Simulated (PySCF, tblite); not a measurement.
# C2H5GeN3: geometry, infrared bands, NMR shifts and spin-spin couplings

Wanted: the infrared bands, NMR shifts and spin-spin couplings of C2H5GeN3 (`[GeH3][n]1cnnc1`), by calculation.

Computed with tblite 0.8.0 and PySCF 2.14.0, with density-fitted response routines of our own, on a single molecule in the gas phase. Atoms are numbered from 0 throughout.

## Step 1: The starting structure

11 atoms, charge 0, multiplicity 1; geometry from: force field or distance geometry start.

Bonds of the start (Å): Ge0–N1 1.87, N1–C2 1.35, C2–N3 1.33, N3–N4 1.33, N4–C5 1.35, C5–N1 1.33, Ge0–H6 1.52, Ge0–H7 1.57, Ge0–H8 1.53, C2–H9 1.10, C5–H10 1.09.

## Step 2: Geometry optimisation with GFN2-xTB

The job: settings as JSON, then the geometry in Å.

```
{"job": {"kind": "relax", "xc": "GFN2-xTB", "basis": "xTB"}, "charge": 0, "multiplicity": 1}
Ge    -1.638200    -0.170000    -0.068500
N      0.221900    -0.018400    -0.002800
C      0.917400     1.126200    -0.163800
N      2.226500     0.889900    -0.059400
N      2.329100    -0.415600     0.199300
C      1.106100    -0.985400     0.227900
H     -2.119400    -1.547100    -0.510400
H     -2.202600     0.941800    -1.021500
H     -2.200100     0.123400     1.326800
H      0.458200     2.100500    -0.364600
H      0.906600    -2.042600     0.411200
```

On the command line:

```bash
> OMP_NUM_THREADS=1 python probes_run.py task.json out
```

The driver reads the jobs from task.json and runs them one after another.

Output:

```text
step      E/eV     max force
  0    -476.29174    3.040
  1    -476.50019    0.947
  2    -476.54420    0.616
  3    -476.57690    0.416
  4    -476.58165    0.209
  5    -476.58612    0.201
  6    -476.58921    0.161
  7    -476.59295    0.174
  8    -476.59603    0.170
  9    -476.59806    0.115
 10    -476.59913    0.094
 11    -476.59987    0.086
 12    -476.60059    0.100
 13    -476.60124    0.075
 14    -476.60168    0.072
 15    -476.60193    0.047
 16    -476.60212    0.052
 17    -476.60229    0.052
 18    -476.60244    0.043
 19    -476.60254    0.035
 20    -476.60262    0.032
 21    -476.60272    0.037
 22    -476.60288    0.044
 23    -476.60313    0.067
 24    -476.60342    0.064
 25    -476.60363    0.036
 26    -476.60373    0.025
 27    -476.60378    0.029
 28    -476.60385    0.027
 29    -476.60393    0.028
 30    -476.60401    0.022
 31    -476.60404    0.011
 32    -476.60405    0.007
```

Hardware: 1 thread of Arm Neoverse V1, shared host.

Step by step:

| step | energy from step 0 (eV) | largest force (eV/Å) |
| --- | --- | --- |
| 0 | 0.0000 | 3.0398 |
| 1 | -0.2084 | 0.9468 |
| 2 | -0.2525 | 0.6161 |
| 3 | -0.2852 | 0.4155 |
| 4 | -0.2899 | 0.2089 |
| 5 | -0.2944 | 0.2012 |
| 6 | -0.2975 | 0.1611 |
| 7 | -0.3012 | 0.1743 |
| 8 | -0.3043 | 0.1702 |
| 9 | -0.3063 | 0.1149 |
| 10 | -0.3074 | 0.0937 |
| 11 | -0.3081 | 0.0857 |
| 12 | -0.3089 | 0.1001 |
| 13 | -0.3095 | 0.0750 |
| 14 | -0.3099 | 0.0721 |
| 15 | -0.3102 | 0.0466 |
| 16 | -0.3104 | 0.0522 |
| 17 | -0.3105 | 0.0518 |
| 18 | -0.3107 | 0.0427 |
| 19 | -0.3108 | 0.0350 |
| 20 | -0.3109 | 0.0319 |
| 21 | -0.3110 | 0.0370 |
| 22 | -0.3111 | 0.0439 |
| 23 | -0.3114 | 0.0666 |
| 24 | -0.3117 | 0.0640 |
| 25 | -0.3119 | 0.0363 |
| 26 | -0.3120 | 0.0255 |
| 27 | -0.3120 | 0.0289 |
| 28 | -0.3121 | 0.0266 |
| 29 | -0.3122 | 0.0276 |
| 30 | -0.3123 | 0.0224 |
| 31 | -0.3123 | 0.0108 |
| 32 | -0.3123 | 0.0073 |

Close pairs (by a distance rule), those that changed most:

| bond | before (Å) | after (Å) | change (Å) |
| --- | --- | --- | --- |
| Ge0–H7 | 1.569 | 1.491 | -0.079 |
| N4–C5 | 1.350 | 1.293 | -0.057 |
| C2–N3 | 1.334 | 1.293 | -0.042 |
| N1–C5 | 1.330 | 1.369 | +0.038 |
| Ge0–H8 | 1.533 | 1.494 | -0.038 |
| Ge0–H6 | 1.524 | 1.490 | -0.034 |
| Ge0–N1 | 1.867 | 1.842 | -0.026 |
| C2–H9 | 1.096 | 1.073 | -0.023 |

The final coordinates are the input of the step that follows.

## Step 3: Harmonic vibrations with GFN2-xTB

The job: settings as JSON, then the geometry in Å.

```
{"job": {"kind": "ir", "xc": "GFN2-xTB", "basis": "xTB"}, "charge": 0, "multiplicity": 1}
Ge    -1.683736    -0.146133    -0.045053
N      0.151216     0.009145    -0.016735
C      0.921700     1.129766    -0.173445
N      2.179407     0.857606    -0.048784
N      2.288499    -0.459727     0.198287
C      1.094480    -0.955000     0.217090
H     -1.957917    -1.537904    -0.501391
H     -2.157644     0.891660    -1.004359
H     -2.186976     0.099965     1.340177
H      0.508623     2.098313    -0.377317
H      0.847774    -1.985021     0.385567
```

Output:

```text
mode    cm-1     km/mol
  1     -12.4      0.01
  2     127.6      4.42
  3     161.3      3.04
  4     325.8     32.71
  5     548.3     56.34
  6     560.4     74.21
  7     636.1     65.91
  8     670.1      0.64
  9     742.2    304.24
 10     803.3    123.89
 11     808.6      7.53
 12     809.8      9.90
 13     822.4    116.06
 14     930.5     14.57
 15     975.3      7.04
 16    1045.3     55.54
 17    1133.4      6.55
 18    1150.1      1.46
 19    1228.1     30.36
 20    1300.2    126.74
 21    1482.8    179.14
 22    1494.2      2.77
 23    2013.9     62.85
 24    2088.7    385.65
 25    2111.5    347.96
 26    3151.6     30.20
 27    3152.9      3.14
```

Hardware: 1 thread of Arm Neoverse V1, shared host.

The strongest bands and the atoms that carry them (share of the mass-weighted mode):

| cm⁻¹ | km/mol | atoms |
| --- | --- | --- |
| 560 | 74.2 | H6 40 %, H7 39 %, H8 11 % |
| 742 | 304.2 | H6 35 %, H7 35 %, H8 26 % |
| 803 | 123.9 | H6 42 %, H7 40 %, H8 14 % |
| 822 | 116.1 | H8 51 %, H7 22 %, H6 20 % |
| 1300 | 126.7 | N1 39 %, C5 14 %, C2 14 % |
| 1483 | 179.1 | C2 30 %, C5 29 %, N3 17 %, N4 17 % |
| 2089 | 385.6 | H8 50 %, H7 28 %, H6 20 % |
| 2112 | 348.0 | H6 54 %, H7 44 % |

## Step 4: Nuclear shieldings: PBE0/pcSseg-1

The job, as its differences from that of step 3:

```diff
@@ -1,2 +1,2 @@
-{"job": {"kind": "ir", "xc": "GFN2-xTB", "basis": "xTB"}, "charge": 0, "multiplicity": 1}
+{"job": {"kind": "nmr", "xc": "PBE0", "basis": "pcSseg-1"}, "charge": 0, "multiplicity": 1}
 Ge    -1.683736    -0.146133    -0.045053
```

With the program's defaults for keys left out, this is: GIAO PBE0/pcSseg-1 NMR shielding, non-relativistic, gas phase.

Output:

```text
coarse grid: 45496 points
cycle   1  E = -2319.5884488536  dE =  4.953e-01  |g| = 9.129e-01  |ddm| = 3.278e+00
cycle   2  E = -2319.5048544075  dE =  8.359e-02  |g| = 1.067e+00  |ddm| = 1.218e+00
cycle   3  E = -2319.6424484094  dE = -1.376e-01  |g| = 3.129e-01  |ddm| = 9.086e-01
cycle   4  E = -2319.6624977898  dE = -2.005e-02  |g| = 9.053e-02  |ddm| = 2.589e-01
cycle   5  E = -2319.6638845442  dE = -1.387e-03  |g| = 1.384e-02  |ddm| = 6.507e-02
cycle   6  E = -2319.6639144782  dE = -2.993e-05  |g| = 6.539e-03  |ddm| = 1.240e-02
cycle   7  E = -2319.6639226725  dE = -8.194e-06  |g| = 9.444e-04  |ddm| = 4.505e-03
final grid: 95296 points
cycle   8  E = -2319.6639316163  dE =  1.220e-07  |g| = 1.232e-03  |ddm| = 1.682e-03
cycle   9  E = -2319.6639310313  dE =  5.850e-07  |g| = 2.053e-03  |ddm| = 2.060e-03
cycle  10  E = -2319.6639319151  dE = -8.838e-07  |g| = 3.073e-04  |ddm| = 1.449e-03
cycle  11  E = -2319.6639319345  dE = -1.936e-08  |g| = 4.766e-05  |ddm| = 2.229e-04
cycle  12  E = -2319.6639319350  dE = -4.829e-10  |g| = 8.441e-06  |ddm| = 3.791e-05
converged SCF energy = -2319.6639319350

GIAO shielding tensors (ppm)
atom      isotropic    diamagn.    paramagn.     s11        s22        s33       span
  0 Ge    1493.054    2756.219   -1263.165   1426.210   1432.522   1620.430    194.221
  1 N       95.022     334.317    -239.295    -19.837    108.551    196.352    216.188
  2 C       39.524     251.438    -211.914    -54.522     62.985    110.109    164.630
  3 N     -102.551     327.899    -430.450   -360.171   -129.182    181.699    541.869
  4 N     -102.322     327.905    -430.227   -360.056   -128.807    181.896    541.952
  5 C       39.505     251.414    -211.910    -54.438     63.195    109.757    164.195
  6 H       26.714      28.862      -2.148     19.400     22.748     37.995     18.595
  7 H       26.706      28.845      -2.139     19.412     22.708     37.997     18.585
  8 H       26.757      28.639      -1.882     20.109     21.705     38.457     18.348
  9 H       23.846      30.930      -7.084     20.353     23.096     28.089      7.736
 10 H       23.854      30.930      -7.076     20.357     23.120     28.084      7.727
```

It took 16 s on 1 thread of Arm Neoverse V1, shared host; peak memory 0.67 GiB.

Shifts follow as δ = σ(reference) − σ, with reference shieldings (ppm) from runs at the same level and on the same kind of geometry: 1H TMS 31.72, 13C TMS 186.9, 15N NH3 267.7, 73Ge GeMe4 1331. The references are single molecules in the gas phase, so shifts against H2O, NH3, PH3, H3PO4 or CFCl3 are not on the usual liquid scales and can be off by tens of ppm. Atoms listed in one row are averaged.

| atoms | environment | σ (ppm) | δ (ppm) |
| --- | --- | --- | --- |
| C2, C5 | aromatic CH between two ring heteroatoms | 39.5 | 147.4 |
| H9, H10 | hydrogen on an aromatic CH between two ring heteroatoms | 23.85 | 7.87 |
| H6, H7, H8 | hydrogen on a germanium bonded to N | 26.73 | 4.99 |
| Ge0 | germanium bonded to N, 3 H | 1493 | -162 |
| N3, N4 | pyridine-type nitrogen of an azole | -102.4 | 370.2 |
| N1 | pyrrole-type ring nitrogen | 95.0 | 172.7 |

Charges from the same density, by scheme (e):

| atoms | Mulliken | IAO | Hirshfeld | ESP fit |
| --- | --- | --- | --- | --- |
| Ge0 | 0.49 | 0.64 | 0.40 | 0.32 |
| N1 | -0.79 | -0.35 | -0.11 | -0.14 |
| C2, C5 | 0.29 | 0.02 | 0.03 | 0.22 |
| N3, N4 | -0.27 | -0.22 | -0.16 | -0.34 |

Mayer bond orders: Ge0–N1 0.66, N1–C2 1.14, C2–N3 1.65, N3–N4 1.21, N4–C5 1.65, C5–N1 1.14.

Ring of atoms N1, C2, N3, N4, C5: NICS(0) -12.0, NICS(1) -12.0, NICS(1)zz -32.4 ppm (means of both faces).

## Step 5: Indirect couplings: B3LYP/pcSseg-1+pcJ-1

The job, as its differences from that of step 4:

```diff
@@ -1,2 +1,2 @@
-{"job": {"kind": "nmr", "xc": "PBE0", "basis": "pcSseg-1"}, "charge": 0, "multiplicity": 1}
+{"job": {"kind": "j", "xc": "B3LYP", "basis": "pcJ-1"}, "charge": 0, "multiplicity": 1}
 Ge    -1.683736    -0.146133    -0.045053
```

Method: B3LYP/pcJ-1 Ge:pcSseg-1 indirect spin-spin coupling, non-relativistic, gas phase.

Output:

```text
coarse grid: 45496 points
cycle   1  E = -2320.1994945198  dE =  4.434e-01  |g| = 9.875e-01  |ddm| = 3.151e+00
cycle   2  E = -2320.0804467436  dE =  1.190e-01  |g| = 1.212e+00  |ddm| = 1.361e+00
cycle   3  E = -2320.2561194786  dE = -1.757e-01  |g| = 3.756e-01  |ddm| = 1.054e+00
cycle   4  E = -2320.2844582892  dE = -2.834e-02  |g| = 1.080e-01  |ddm| = 3.031e-01
cycle   5  E = -2320.2864056644  dE = -1.947e-03  |g| = 2.274e-02  |ddm| = 7.792e-02
cycle   6  E = -2320.2864909021  dE = -8.524e-05  |g| = 9.055e-03  |ddm| = 1.817e-02
cycle   7  E = -2320.2865057129  dE = -1.481e-05  |g| = 1.145e-03  |ddm| = 5.880e-03
cycle   8  E = -2320.2865059221  dE = -2.092e-07  |g| = 4.179e-04  |ddm| = 9.771e-04
final grid: 95296 points
cycle   9  E = -2320.2865028792  dE =  9.915e-09  |g| = 5.356e-04  |ddm| = 1.147e-03
cycle  10  E = -2320.2865027752  dE =  1.040e-07  |g| = 8.669e-04  |ddm| = 1.161e-03
cycle  11  E = -2320.2865029385  dE = -1.633e-07  |g| = 2.123e-04  |ddm| = 7.550e-04
cycle  12  E = -2320.2865029483  dE = -9.809e-09  |g| = 1.413e-05  |ddm| = 1.468e-04
cycle  13  E = -2320.2865029484  dE = -3.001e-11  |g| = 3.374e-06  |ddm| = 8.586e-06
converged SCF energy = -2320.2865029484

Indirect spin-spin couplings (Hz)
  i      j    bonds     total        FC       PSO       DSO        SD
  1 N    2 C    1     -7.703   -10.930     3.601    -0.168    -0.206
  1 N    3 N    2     -1.051    -0.633    -0.549     0.003     0.129
  1 N    4 N    2     -1.051    -0.636    -0.548     0.003     0.130
  1 N    5 C    1     -7.706   -10.929     3.596    -0.168    -0.205
  1 N    6 H    2     -4.409    -4.600     0.024     0.162     0.004
  1 N    7 H    2     -4.418    -4.609     0.023     0.163     0.005
  1 N    8 H    2     -4.213    -4.415    -0.006     0.195     0.014
  1 N    9 H    2    -11.953   -12.310     0.388     0.006    -0.037
  1 N   10 H    2    -11.950   -12.306     0.387     0.007    -0.037
  2 C    3 N    1      4.611    -0.773     6.718    -0.107    -1.227
  2 C    4 N    2      3.109     2.333     0.507     0.013     0.255
  2 C    5 C    2     11.590    11.602    -0.053     0.042         -
  2 C    6 H    3      3.380     3.788     0.256    -0.665         -
  2 C    7 H    3      0.568     0.609    -0.156     0.115         -
  2 C    8 H    3      0.007     0.229     0.063    -0.285         -
  2 C    9 H    1    214.890   213.849    -0.241     1.281         -
  2 C   10 H    3      4.525     4.649     0.488    -0.613         -
  3 N    4 N    1    -21.101   -17.863    -3.354     0.040     0.076
  3 N    5 C    2      3.119     2.343     0.508     0.013     0.256
  3 N    6 H    4      0.262     0.175    -0.106     0.184     0.009
  3 N    9 H    2    -13.581   -14.553     0.786     0.168     0.019
  3 N   10 H    3     -2.529    -2.813    -0.013     0.284     0.012
  4 N    5 C    1      4.592    -0.790     6.716    -0.107    -1.226
  4 N    7 H    4      0.254     0.167    -0.105     0.183     0.009
  4 N    9 H    3     -2.527    -2.811    -0.012     0.284     0.012
  4 N   10 H    2    -13.579   -14.549     0.785     0.168     0.018
  5 C    6 H    3      0.620     0.657    -0.160     0.124         -
  5 C    7 H    3      3.273     3.677     0.253    -0.656         -
  5 C    8 H    3      0.070     0.300     0.072    -0.302         -
  5 C    9 H    3      4.542     4.665     0.490    -0.613         -
  5 C   10 H    1    214.978   213.941    -0.243     1.281         -
  6 H    7 H    2      9.907    14.139     1.366    -5.598         -
  6 H    8 H    2     16.901    20.935     1.332    -5.366         -
  6 H    9 H    4     -1.873    -0.133     1.109    -2.849         -
  6 H   10 H    4      0.710    -0.066    -0.891     1.667         -
  7 H    8 H    2     17.242    21.265     1.330    -5.352         -
  7 H    9 H    4      0.679    -0.066    -0.864     1.609         -
  7 H   10 H    4     -1.851    -0.140     1.091    -2.802         -
  8 H    9 H    4     -0.778    -0.205     0.249    -0.823         -
  8 H   10 H    4     -0.832    -0.205     0.294    -0.921         -
  9 H   10 H    4      0.565     0.665     2.363    -2.463         -
```

Wall time 47 s (1 thread of Arm Neoverse V1, shared host); peak memory 0.93 GiB.

A choice of the couplings up to four bonds, sorted by the number of bonds, with means over like pairs; isotopes 13C, 1H, 15N:

| pair | bonds | J (Hz) | Fermi contact (Hz) | dihedral (°) |
| --- | --- | --- | --- | --- |
| C2–H9 | 1 | 214.9 | 213.9 | – |
| N3–N4 | 1 | -21.1 | -17.9 | – |
| N1–C2 | 1 | -7.7 | -10.9 | – |
| C2–N3 | 1 | 4.6 | -0.8 | – |
| H6–H7 | 2 | 14.7 | 18.8 | – |
| N3–H9 | 2 | -13.6 | -14.6 | – |
| N1–H9 | 2 | -12.0 | -12.3 | – |
| C2–C5 | 2 | 11.6 | 11.6 | – |
| N1–H6 | 2 | -4.3 | -4.5 | – |
| C2–N4 | 2 | 3.1 | 2.3 | – |
| N1–N3 | 2 | -1.1 | -0.6 | – |
| C2–H10 | 3 | 4.5 | 4.7 | -180 |
| N3–H10 | 3 | -2.5 | -2.8 | 180 |
| C2–H6 | 3 | 1.3 | 1.5 | – |

The spin-dipole term was solved for some atoms only; pairs without it lack that part.

The response was solved for the nuclei of C, H, N alone, so couplings that need other nuclei can be missing.

Quadrupole couplings from the field gradients of the same density:

| atom | isotope | eQq/h (MHz) | η |
| --- | --- | --- | --- |
| Ge0 | 73Ge | -75.9 | 0.01 |
| N3 | 14N | -5.315 | 0.18 |
| N4 | 14N | -5.312 | 0.18 |
| N1 | 14N | -1.999 | 0.40 |

Joined with the shifts from before (PBE0/pcSseg-1, unscaled), the couplings predict the line list below for 300 MHz.

1H NMR δ 7.87 (s, 2H), 4.99 (s, 3H).

## Step 6: Summary of results

| quantity | value |
| --- | --- |
| strongest single infrared mode (GFN2-xTB) | 2089 cm⁻¹, 386 km/mol |
| zero-point energy (GFN2-xTB) | 43.3 kcal/mol |
| 13C shifts against TMS (PBE0/pcSseg-1, means over atoms taken as alike) | 147.4 ppm |
| 1H shifts against TMS (PBE0/pcSseg-1, means over atoms taken as alike) | 7.87, 4.99 ppm |
| 73Ge shifts against GeMe4 (PBE0/pcSseg-1) | -162 ppm |
| 15N shifts against NH3 (PBE0/pcSseg-1, means over atoms taken as alike) | 370.2, 172.7 ppm |
| largest coupling of the table (B3LYP/pcSseg-1+pcJ-1) | 1J(C,H) C2–H9, 214.9 Hz |

In words: Over 32 steps the energy fell by 0.312 eV; of the close pairs, Ge0–H7 changed most, 1.569 to 1.491 Å. The lowest mode is slightly imaginary (12i cm⁻¹), a soft motion within the noise of the Hessian, so the minimum is not strictly shown. The strongest single mode, at 2089 cm⁻¹, is spread over several atoms, H8, H7, H6 among them. Unscaled tight-binding wavenumbers are off by several per cent, some by more. Its intensities can rank the bands wrongly. At PBE0/pcSseg-1: Shielding is most anisotropic at N3, N4 (span 542 ppm, paramagnetic term -430 ppm). NICS(1)zz of -32 ppm above the planar ring from N1 marks a diatropic (aromatic) ring current. Of the pairs tabulated at B3LYP/pcSseg-1+pcJ-1, C2–H9 (mean over like pairs) couples most strongly (214.9 Hz; Fermi contact 213.9 Hz). Spin-orbit coupling is left out, which matters for shieldings and couplings at and beside the heavy atoms.
